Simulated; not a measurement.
**InSb: how the settings move a single-point run**

Aim: see which settings change the result for InSb, by how much, and at what cost. The cell is built on a prototype (wurtzite) and needn't be the phase found in nature.

Method: reference: DFT, PBE, plane waves, PAW.

1 further run of the same task is left out (for a known fault of the program).

**1. The starting structure**

Symmetry: P6_3mc, No. 186, hexagonal system. Conventional cell: a = 4.625 Å, b = 4.625 Å, c = 7.610 Å, α = 90.00°, β = 90.00°, γ = 120.00°. In (site symmetry 3m) is surrounded by 4 Sb at 2.84 to 2.85 Å. Sb (site symmetry 3m) is surrounded by 4 In at 2.84 to 2.85 Å.

Coordinates:

```cif
data_structure
_symmetry_space_group_name_H-M 'P6_3mc'
_symmetry_Int_Tables_number 186
_cell_length_a 4.6247
_cell_length_b 4.6247
_cell_length_c 7.6101
_cell_angle_alpha 90.000
_cell_angle_beta 90.000
_cell_angle_gamma 120.000
_cell_volume 140.96
loop_
_atom_site_label
_atom_site_type_symbol
_atom_site_symmetry_multiplicity
_atom_site_Wyckoff_symbol
_atom_site_fract_x
_atom_site_fract_y
_atom_site_fract_z
_atom_site_occupancy
In1 In 2 b 0.33333 0.66667 0.00049 1
Sb1 Sb 2 b 0.33333 0.66667 0.37451 1
```

**2. The reference run**

input.yaml reads:

```yaml
crystal:
  lattice:
    - [4.6247156461, 0.0, 0.0]
    - [-2.312357823, 4.0051212348, 0.0]
    - [0.0, 0.0, 7.610069549]
  atoms:
    - { symbol: In, position: [0.3333333333, 0.6666666667, 0.0004896632] }
    - { symbol: In, position: [0.6666666667, 0.3333333333, 0.5004896632] }
    - { symbol: Sb, position: [0.3333333333, 0.6666666667, 0.3745103368] }
    - { symbol: Sb, position: [0.6666666667, 0.3333333333, 0.8745103368] }
kpoints:
  mp_grid: { grid: [6, 6, 2] }
hamiltonian:
  xc: pbe
scf:
  occupations: { method: fermi_dirac, width: 0.02 }
  n_extra_bands: 5
output:
  forces: true
  stress: true
  eigenvalues: true
```

Launch:

```sh
$ dft run input.yaml --threads 4 --pin off --max-ram 3686MiB --backend cpu --events-out ev --progress --plain --runs-dir out
```

Output, cut to the lines that bear on the results:

```text
Warning: RAYON_NUM_THREADS=4 ignored (pool sized by the plan → 4); use --threads N
scf.n_extra_bands = 5 over 28 filled bands (N_el = 56.0): the run solves 33 bands
[...]
Pseudopotentials: kind: paw
Pseudopotential: In, paw, valence charge 13, recommended cutoff 420 eV (normal), In.paw
Pseudopotential: Sb, paw, valence charge 15, recommended cutoff 420 eV (normal), Sb.paw
Functional definition: PBE
[...]
Crystal: 4 atoms, lattice volume = 140.958 Å³
Basis set: ecut = 420 eV, 2779 PW (Γ), exchange–correlation on 64×64×108 points (8 copies of the dense FFT grid, shifted against one another)
Bands: 33, of which v1, the nominal top of the filled ones, is band 28 counted from 1 (27 counted from 0)
Symmetry: 12 space group operations
Space group: P63mc (ITA 186), of the structure as read, at distance tolerance 5.2e-5 Å
k-points: 14 of 72
[...]
SCF iter   1: F=—  HF=-24165.113376 eV  |F-HF|=—  |Δ(HF+E_count)|=         —  Δρ=1.64e-3  dr2=9.08e-3  ethr=1.77e-3  ⟨swp⟩=7.5  Hψ=2031  notcnv=0
[...]
SCF iter   6: F=-24165.107741 eV  HF=-24165.107741 eV  |F-HF|=1.97e-9  |Δ(HF+E_count)|=   5.00e-8  Δρ=2.59e-6  dr2=9.41e-9  ethr=1.79e-10  ⟨swp⟩=9.6  Hψ=2005  notcnv=0
[...]
SCF converged after 6 iterations
Free energy (F): -24165.107741 eV
[...]
E sigma→0 (E₀):  -24165.107349 eV
Entropy (-TS):   -0.000784 eV (-0.196 meV/atom)
Fermi energy:    6.996065 eV
[...]
--- Forces (eV/Å), atoms counted from 1 ---
  atom   1  In     0.00000000    -0.00000000     0.03052840
  atom   2  In    -0.00000000     0.00000000     0.03052840
  atom   3  Sb    -0.00000000    -0.00000000    -0.03054247
  atom   4  Sb     0.00000000     0.00000000    -0.03054247
[...]
--- Stress (GPa, compression-positive) ---
        1.553972      -0.000000       0.000000
        0.000000       1.553972      -0.000000
       -0.000000      -0.000000       1.376347
  P = ⅓ Tr σ = 1.4948 GPa (14.948 kbar)
--- Band table (eV; the first three rows and the last of 14) ---
[...]
```

It took 2.9 s on 4 threads of Arm Neoverse N1, shared host; peak memory 0.41 GiB.

**3. Changed: dr2_threshold 1.0e-12**

input.yaml, as its differences from that of step 2:

```diff
@@ -17,2 +17,4 @@
   n_extra_bands: 5
+  convergence: { dr2_threshold: 1.0e-12 }
+  max_iter: 60
 output:
```

Launch:

```sh
$ dft run input.yaml --threads 4 --pin off --max-ram 3686MiB --backend cpu --events-out ev --progress --plain --runs-dir out
```

Output, cut to the lines that bear on the results:

```text
Warning: RAYON_NUM_THREADS=4 ignored (pool sized by the plan → 4); use --threads N
scf.n_extra_bands = 5 over 28 filled bands (N_el = 56.0): the run solves 33 bands
[...]
Pseudopotentials: kind: paw
Pseudopotential: In, paw, valence charge 13, recommended cutoff 420 eV (normal), In.paw
Pseudopotential: Sb, paw, valence charge 15, recommended cutoff 420 eV (normal), Sb.paw
Functional definition: PBE
[...]
Crystal: 4 atoms, lattice volume = 140.958 Å³
Basis set: ecut = 420 eV, 2779 PW (Γ), exchange–correlation on 64×64×108 points (8 copies of the dense FFT grid, shifted against one another)
Bands: 33, of which v1, the nominal top of the filled ones, is band 28 counted from 1 (27 counted from 0)
Symmetry: 12 space group operations
Space group: P63mc (ITA 186), of the structure as read, at distance tolerance 5.2e-5 Å
k-points: 14 of 72
[...]
SCF iter   1: F=—  HF=-24165.113376 eV  |F-HF|=—  |Δ(HF+E_count)|=         —  Δρ=1.64e-3  dr2=9.08e-3  ethr=1.77e-3  ⟨swp⟩=7.5  Hψ=2031  notcnv=0
[...]
SCF iter  10: F=-24165.107741 eV  HF=-24165.107741 eV  |F-HF|=7.28e-12  |Δ(HF+E_count)|=  3.64e-12  Δρ=1.19e-8  dr2=1.36e-13  ethr=1.00e-12  ⟨swp⟩=9.6  Hψ=2225  notcnv=0
[...]
SCF converged after 10 iterations
Free energy (F): -24165.107741 eV
[...]
E sigma→0 (E₀):  -24165.107349 eV
Entropy (-TS):   -0.000784 eV (-0.196 meV/atom)
Fermi energy:    6.996067 eV
[...]
--- Forces (eV/Å), atoms counted from 1 ---
  atom   1  In    -0.00000000    -0.00000000     0.03054270
  atom   2  In     0.00000000     0.00000000     0.03054270
  atom   3  Sb    -0.00000000    -0.00000000    -0.03054270
  atom   4  Sb     0.00000000     0.00000000    -0.03054270
[...]
--- Stress (GPa, compression-positive) ---
        1.554038      -0.000000      -0.000000
        0.000000       1.554038       0.000000
       -0.000000      -0.000000       1.376333
  P = ⅓ Tr σ = 1.4948 GPa (14.948 kbar)
--- Band table (eV; the first three rows and the last of 14) ---
[...]
```

It took 3.9 s on 4 threads of Arm Neoverse N1, shared host; peak memory 0.41 GiB.

Same state: the changed convergence setting leaves the energy within 0.5 meV/atom. Cost: 10 SCF cycles against 6.

**4. Variant: occupations.method cold, occupations.width 0.05**

input.yaml, as its differences from that of step 2:

```diff
@@ -15,3 +15,3 @@
 scf:
-  occupations: { method: fermi_dirac, width: 0.02 }
+  occupations: { method: cold, width: 0.05 }
   n_extra_bands: 5
```

Launch:

```sh
$ dft run input.yaml --threads 4 --pin off --max-ram 3686MiB --backend cpu --events-out ev --progress --plain --runs-dir out
```

Output, cut to the lines that bear on the results:

```text
Warning: RAYON_NUM_THREADS=4 ignored (pool sized by the plan → 4); use --threads N
scf.n_extra_bands = 5 over 28 filled bands (N_el = 56.0): the run solves 33 bands
[...]
Pseudopotentials: kind: paw
Pseudopotential: In, paw, valence charge 13, recommended cutoff 420 eV (normal), In.paw
Pseudopotential: Sb, paw, valence charge 15, recommended cutoff 420 eV (normal), Sb.paw
Functional definition: PBE
[...]
Crystal: 4 atoms, lattice volume = 140.958 Å³
Basis set: ecut = 420 eV, 2779 PW (Γ), exchange–correlation on 64×64×108 points (8 copies of the dense FFT grid, shifted against one another)
Bands: 33, of which v1, the nominal top of the filled ones, is band 28 counted from 1 (27 counted from 0)
Symmetry: 12 space group operations
Space group: P63mc (ITA 186), of the structure as read, at distance tolerance 5.2e-5 Å
k-points: 14 of 72
[...]
Free energy (F): -24165.107419 eV
[...]
E sigma→0 (E₀):  -24165.107286 eV
Entropy (-TS):   -0.000399 eV (-0.100 meV/atom)
Fermi energy:    7.002246 eV
Step filling:    the computed levels leave a gap of 0.0000 eV = 0.0 smearing widths at the electron count; against every level under it full and every level over it empty, smearing changes F+E_penalty+E_count by -0.450 meV and its σ→0 estimate by -0.317 meV
[...]
--- Forces (eV/Å), atoms counted from 1 ---
  atom   1  In    -0.00000000    -0.00000000     0.03155775
  atom   2  In     0.00000000     0.00000000     0.03155775
  atom   3  Sb     0.00000000    -0.00000000    -0.03156609
  atom   4  Sb    -0.00000000     0.00000000    -0.03156609
[...]
--- Stress (GPa, compression-positive) ---
        1.553814      -0.000000       0.000000
       -0.000000       1.553814       0.000000
        0.000000      -0.000000       1.376725
  P = ⅓ Tr σ = 1.4948 GPa (14.948 kbar)
--- Band table (eV; the first three rows and the last of 14) ---
[...]
```

Run time: 3 s. Hardware: 4 threads of Arm Neoverse N1, shared host; peak memory 0.41 GiB.

Changing the smearing leaves the energy as it was (0.0 meV/atom).

**5. Variant: pseudopotentials.kind nc**

input.yaml, as its differences from that of step 2:

```diff
@@ -14,2 +14,3 @@
   xc: pbe
+  pseudopotentials: { kind: nc }
 scf:
```

Launch:

```sh
$ dft run input.yaml --threads 4 --pin off --max-ram 3686MiB --backend cpu --events-out ev --progress --plain --runs-dir out
```

Output, cut to the lines that bear on the results:

```text
Warning: RAYON_NUM_THREADS=4 ignored (pool sized by the plan → 4); use --threads N
scf.n_extra_bands = 5 over 28 filled bands (N_el = 56.0): the run solves 33 bands
[...]
Pseudopotentials: kind: nc
Pseudopotential: In, nc, valence charge 13, recommended cutoff 952.398519 eV (normal), In.nc.paw
Pseudopotential: Sb, nc, valence charge 15, recommended cutoff 1088.45545 eV (normal), Sb.nc.paw
Functional definition: PBE
[...]
Crystal: 4 atoms, lattice volume = 140.958 Å³
Basis set: ecut = 1088.45545 eV, 11537 PW (Γ), exchange–correlation on 100×100×180 points (8 copies of the dense FFT grid, shifted against one another)
Bands: 33, of which v1, the nominal top of the filled ones, is band 28 counted from 1 (27 counted from 0)
Symmetry: 12 space group operations
Space group: P63mc (ITA 186), of the structure as read, at distance tolerance 5.2e-5 Å
k-points: 14 of 72
[...]
SCF iter   1: F=—  HF=-8776.708917 eV  |F-HF|=—  |Δ(HF+E_count)|=         —  Δρ=2.07e-2  dr2=5.67e-1  ethr=3.10e-3  ⟨swp⟩=15.4  Hψ=3297  notcnv=0
[...]
SCF iter   7: F=-8776.638979 eV  HF=-8776.638979 eV  |F-HF|=6.24e-9  |Δ(HF+E_count)|=   4.78e-8  Δρ=4.48e-6  dr2=2.22e-8  ethr=1.79e-10  ⟨swp⟩=20.4  Hψ=4219  notcnv=0
[...]
SCF converged after 7 iterations
Free energy (F): -8776.638979 eV
[...]
E sigma→0 (E₀):  -8776.638587 eV
Entropy (-TS):   -0.000784 eV (-0.196 meV/atom)
Fermi energy:    7.231783 eV
[...]
--- Forces (eV/Å), atoms counted from 1 ---
  atom   1  In    -0.00000000    -0.00000000     0.03073054
  atom   2  In     0.00000000     0.00000000     0.03073054
  atom   3  Sb     0.00000000    -0.00000000    -0.03072555
  atom   4  Sb    -0.00000000     0.00000000    -0.03072555
[...]
--- Stress (GPa, compression-positive) ---
        1.605648       0.000000      -0.000000
       -0.000000       1.605648       0.000000
       -0.000000       0.000000       1.428449
  P = ⅓ Tr σ = 1.5466 GPa (15.466 kbar)
--- Band table (eV; the first three rows and the last of 14) ---
[...]
```

It took 17 s on 4 threads of Arm Neoverse N1, shared host; peak memory 0.79 GiB.

Total energies don't compare across a change of potentials; pressure, gap, moments and forces, where computed, barely move. The two sets of potentials agree on what can be compared. Cost: 7 SCF cycles against 6, 17 s against 2.9 s.

**6. Changing settings: occupations.width 0.001**

input.yaml, as its differences from that of step 2:

```diff
@@ -15,3 +15,3 @@
 scf:
-  occupations: { method: fermi_dirac, width: 0.02 }
+  occupations: { method: fermi_dirac, width: 0.001 }
   n_extra_bands: 5
```

Launch:

```sh
$ dft run input.yaml --threads 4 --pin off --max-ram 3686MiB --backend cpu --events-out ev --progress --plain --runs-dir out
```

Output, cut to the lines that bear on the results:

```text
Warning: RAYON_NUM_THREADS=4 ignored (pool sized by the plan → 4); use --threads N
scf.n_extra_bands = 5 over 28 filled bands (N_el = 56.0): the run solves 33 bands
[...]
Pseudopotentials: kind: paw
Pseudopotential: In, paw, valence charge 13, recommended cutoff 420 eV (normal), In.paw
Pseudopotential: Sb, paw, valence charge 15, recommended cutoff 420 eV (normal), Sb.paw
Functional definition: PBE
[...]
Crystal: 4 atoms, lattice volume = 140.958 Å³
Basis set: ecut = 420 eV, 2779 PW (Γ), exchange–correlation on 64×64×108 points (8 copies of the dense FFT grid, shifted against one another)
Bands: 33, of which v1, the nominal top of the filled ones, is band 28 counted from 1 (27 counted from 0)
Symmetry: 12 space group operations
Space group: P63mc (ITA 186), of the structure as read, at distance tolerance 5.2e-5 Å
k-points: 14 of 72
[...]
SCF iter   1: F=—  HF=-24165.112643 eV  |F-HF|=—  |Δ(HF+E_count)|=         —  Δρ=1.64e-3  dr2=9.08e-3  ethr=1.77e-3  ⟨swp⟩=7.6  Hψ=2050  notcnv=0
[...]
SCF iter   7: F=-24165.107007 eV  HF=-24165.107007 eV  |F-HF|=1.03e-7  |Δ(HF+E_count)|=   3.29e-7  Δρ=7.38e-6  dr2=7.48e-8  ethr=1.79e-10  ⟨swp⟩=8.5  Hψ=2398  notcnv=0
[...]
SCF converged after 7 iterations
Free energy (F): -24165.107007 eV
[...]
E sigma→0 (E₀):  -24165.106988 eV
Entropy (-TS):   -0.000039 eV (-0.010 meV/atom)
Fermi energy:    6.995812 eV
[...]
--- Forces (eV/Å), atoms counted from 1 ---
  atom   1  In    -0.00000000    -0.00000000     0.03075011
  atom   2  In     0.00000000     0.00000000     0.03075011
  atom   3  Sb    -0.00000000    -0.00000000    -0.03073481
  atom   4  Sb     0.00000000     0.00000000    -0.03073481
[...]
--- Stress (GPa, compression-positive) ---
        1.553927       0.000000       0.000000
        0.000000       1.553927       0.000000
        0.000000      -0.000000       1.376310
  P = ⅓ Tr σ = 1.4947 GPa (14.947 kbar)
--- Band table (eV; the first three rows and the last of 14) ---
[...]
```

Wall time 3.5 s (4 threads of Arm Neoverse N1, shared host); peak memory 0.41 GiB.

Changing the smearing hardly moves the energy: +0.1 meV/atom. Cost: 7 SCF cycles against 6.

**7. Variant: occupations.width 0.2**

input.yaml, as its differences from that of step 2:

```diff
@@ -15,3 +15,3 @@
 scf:
-  occupations: { method: fermi_dirac, width: 0.02 }
+  occupations: { method: fermi_dirac, width: 0.2 }
   n_extra_bands: 5
```

Launch:

```sh
$ dft run input.yaml --threads 4 --pin off --max-ram 3686MiB --backend cpu --events-out ev --progress --plain --runs-dir out
```

Output, cut to the lines that bear on the results:

```text
Warning: RAYON_NUM_THREADS=4 ignored (pool sized by the plan → 4); use --threads N
scf.n_extra_bands = 5 over 28 filled bands (N_el = 56.0): the run solves 33 bands
[...]
Pseudopotentials: kind: paw
Pseudopotential: In, paw, valence charge 13, recommended cutoff 420 eV (normal), In.paw
Pseudopotential: Sb, paw, valence charge 15, recommended cutoff 420 eV (normal), Sb.paw
Functional definition: PBE
[...]
Crystal: 4 atoms, lattice volume = 140.958 Å³
Basis set: ecut = 420 eV, 2779 PW (Γ), exchange–correlation on 64×64×108 points (8 copies of the dense FFT grid, shifted against one another)
Bands: 33, of which v1, the nominal top of the filled ones, is band 28 counted from 1 (27 counted from 0)
Symmetry: 12 space group operations
Space group: P63mc (ITA 186), of the structure as read, at distance tolerance 5.2e-5 Å
k-points: 14 of 72
[...]
SCF iter   1: F=—  HF=-24165.133876 eV  |F-HF|=—  |Δ(HF+E_count)|=         —  Δρ=1.75e-3  dr2=1.05e-2  ethr=1.77e-3  ⟨swp⟩=6.1  Hψ=1862  notcnv=0
[...]
SCF iter   8: F=-24165.127954 eV  HF=-24165.127953 eV  |F-HF|=7.12e-8  |Δ(HF+E_count)|=   4.54e-7  Δρ=3.08e-6  dr2=2.82e-8  ethr=1.79e-10  ⟨swp⟩=6.3  Hψ=1910  notcnv=0
[...]
SCF converged after 8 iterations
Free energy (F): -24165.127954 eV
[...]
E sigma→0 (E₀):  -24165.102443 eV
Entropy (-TS):   -0.051022 eV (-12.755 meV/atom)
Fermi energy:    7.173167 eV
[...]
--- Forces (eV/Å), atoms counted from 1 ---
  atom   1  In    -0.00000000    -0.00000000     0.00858548
  atom   2  In     0.00000000     0.00000000     0.00858548
  atom   3  Sb     0.00000000    -0.00000000    -0.00858111
  atom   4  Sb    -0.00000000     0.00000000    -0.00858111
[...]
--- Stress (GPa, compression-positive) ---
        1.641896      -0.000000      -0.000000
       -0.000000       1.641896       0.000000
        0.000000      -0.000000       1.334668
  P = ⅓ Tr σ = 1.5395 GPa (15.395 kbar)
--- Band table (eV; the first three rows and the last of 14) ---
[...]
```

Run time: 3.5 s. Hardware: 4 threads of Arm Neoverse N1, shared host; peak memory 0.41 GiB.

Changing the smearing moves the energy by +1.2 meV/atom (σ→0 values), and the largest force goes from 0.03 to 0.01 eV/Å. Cost: 8 SCF cycles against 6.

**8. Changed: occupations.method gaussian, occupations.width 0.05**

input.yaml, as its differences from that of step 2:

```diff
@@ -15,3 +15,3 @@
 scf:
-  occupations: { method: fermi_dirac, width: 0.02 }
+  occupations: { method: gaussian, width: 0.05 }
   n_extra_bands: 5
```

Launch:

```sh
$ dft run input.yaml --threads 4 --pin off --max-ram 3686MiB --backend cpu --events-out ev --progress --plain --runs-dir out
```

Output, cut to the lines that bear on the results:

```text
Warning: RAYON_NUM_THREADS=4 ignored (pool sized by the plan → 4); use --threads N
scf.n_extra_bands = 5 over 28 filled bands (N_el = 56.0): the run solves 33 bands
[...]
Pseudopotentials: kind: paw
Pseudopotential: In, paw, valence charge 13, recommended cutoff 420 eV (normal), In.paw
Pseudopotential: Sb, paw, valence charge 15, recommended cutoff 420 eV (normal), Sb.paw
Functional definition: PBE
[...]
Crystal: 4 atoms, lattice volume = 140.958 Å³
Basis set: ecut = 420 eV, 2779 PW (Γ), exchange–correlation on 64×64×108 points (8 copies of the dense FFT grid, shifted against one another)
Bands: 33, of which v1, the nominal top of the filled ones, is band 28 counted from 1 (27 counted from 0)
Symmetry: 12 space group operations
Space group: P63mc (ITA 186), of the structure as read, at distance tolerance 5.2e-5 Å
k-points: 14 of 72
[...]
SCF iter   1: F=—  HF=-24165.113388 eV  |F-HF|=—  |Δ(HF+E_count)|=         —  Δρ=1.64e-3  dr2=9.08e-3  ethr=1.77e-3  ⟨swp⟩=6.8  Hψ=1989  notcnv=0
[...]
SCF iter   6: F=-24165.107753 eV  HF=-24165.107753 eV  |F-HF|=9.90e-10  |Δ(HF+E_count)|=   3.39e-8  Δρ=2.60e-6  dr2=1.00e-8  ethr=1.79e-10  ⟨swp⟩=9.6  Hψ=2086  notcnv=0
[...]
SCF converged after 6 iterations
Free energy (F): -24165.107753 eV
[...]
E sigma→0 (E₀):  -24165.107360 eV
Entropy (-TS):   -0.000786 eV (-0.197 meV/atom)
Fermi energy:    6.995939 eV
[...]
--- Forces (eV/Å), atoms counted from 1 ---
  atom   1  In    -0.00000000    -0.00000000     0.03067369
  atom   2  In    -0.00000000     0.00000000     0.03067369
  atom   3  Sb     0.00000000    -0.00000000    -0.03069161
  atom   4  Sb     0.00000000     0.00000000    -0.03069161
[...]
--- Stress (GPa, compression-positive) ---
        1.553946      -0.000000       0.000000
        0.000000       1.553946       0.000000
        0.000000       0.000000       1.376411
  P = ⅓ Tr σ = 1.4948 GPa (14.948 kbar)
--- Band table (eV; the first three rows and the last of 14) ---
[...]
```

It took 2.9 s on 4 threads of Arm Neoverse N1, shared host; peak memory 0.41 GiB.

Changing the smearing hardly moves the energy: 0.0 meV/atom.

**9. Comparison**

```tsv
run	ending	energy change	pressure (GPa)	gap (eV)	force (eV/Å)	cycles	time
reference	converged	0	1.5	0.00	0.03	6	2.9 s
1: dr2_threshold 1.0e-12	converged	0.0 meV/atom	1.5	0.00	0.03	10	3.9 s
2: occupations.method cold, occupations.width 0.05	converged	0.0 meV/atom (σ→0)	1.5	0.00	0.03	6	3 s
3: pseudopotentials.kind nc	converged	not comparable	1.5	0.00	0.03	7	17 s
4: occupations.width 0.001	converged	+0.1 meV/atom (σ→0)	1.5	0.00	0.03	7	3.5 s
5: occupations.width 0.2	converged	+1.2 meV/atom (σ→0)	1.5	0.00	0.01	8	3.5 s
6: occupations.method gaussian, occupations.width 0.05	converged	0.0 meV/atom (σ→0)	1.5	0.00	0.03	6	2.9 s
```

Residual by cycle in the longest SCF loop of each run; runs are numbered as in the table. The quantity is the density residual dr2, in eV.

```tsv
cycle	reference	run 1	run 2	run 3	run 4	run 5	run 6
1	0.00908	0.00908	0.00909	0.567	0.00908	0.0105	0.00908
2	0.0049	0.0049	0.0046	0.0106	0.00176	0.00485	0.00516
3	1.2e-4	1.2e-4	1.3e-4	0.00203	0.00121	4.7e-4	1.2e-4
4	1.8e-6	1.8e-6	2.0e-6	5.6e-4	1.3e-4	1.4e-4	1.7e-6
5	2.8e-7	2.8e-7	4.0e-7	7.0e-6	2.5e-5	3.7e-5	2.5e-7
6	9.4e-9	9.1e-9	8.2e-9	8.5e-7	3.1e-6	4.9e-6	1.0e-8
7	-	1.1e-9	-	2.2e-8	7.5e-8	1.5e-7	-
8	-	6.1e-11	-	-	-	2.8e-8	-
9	-	3.6e-12	-	-	-	-	-
10	-	1.4e-13	-	-	-	-	-
```

Semilocal functionals close small gaps, so the missing gap need not be the real solid's. Of the variants the dearest is «pseudopotentials.kind nc» (17 s), the cheapest «occupations.method gaussian, occupations.width 0.05» (2.9 s), on a shared host.
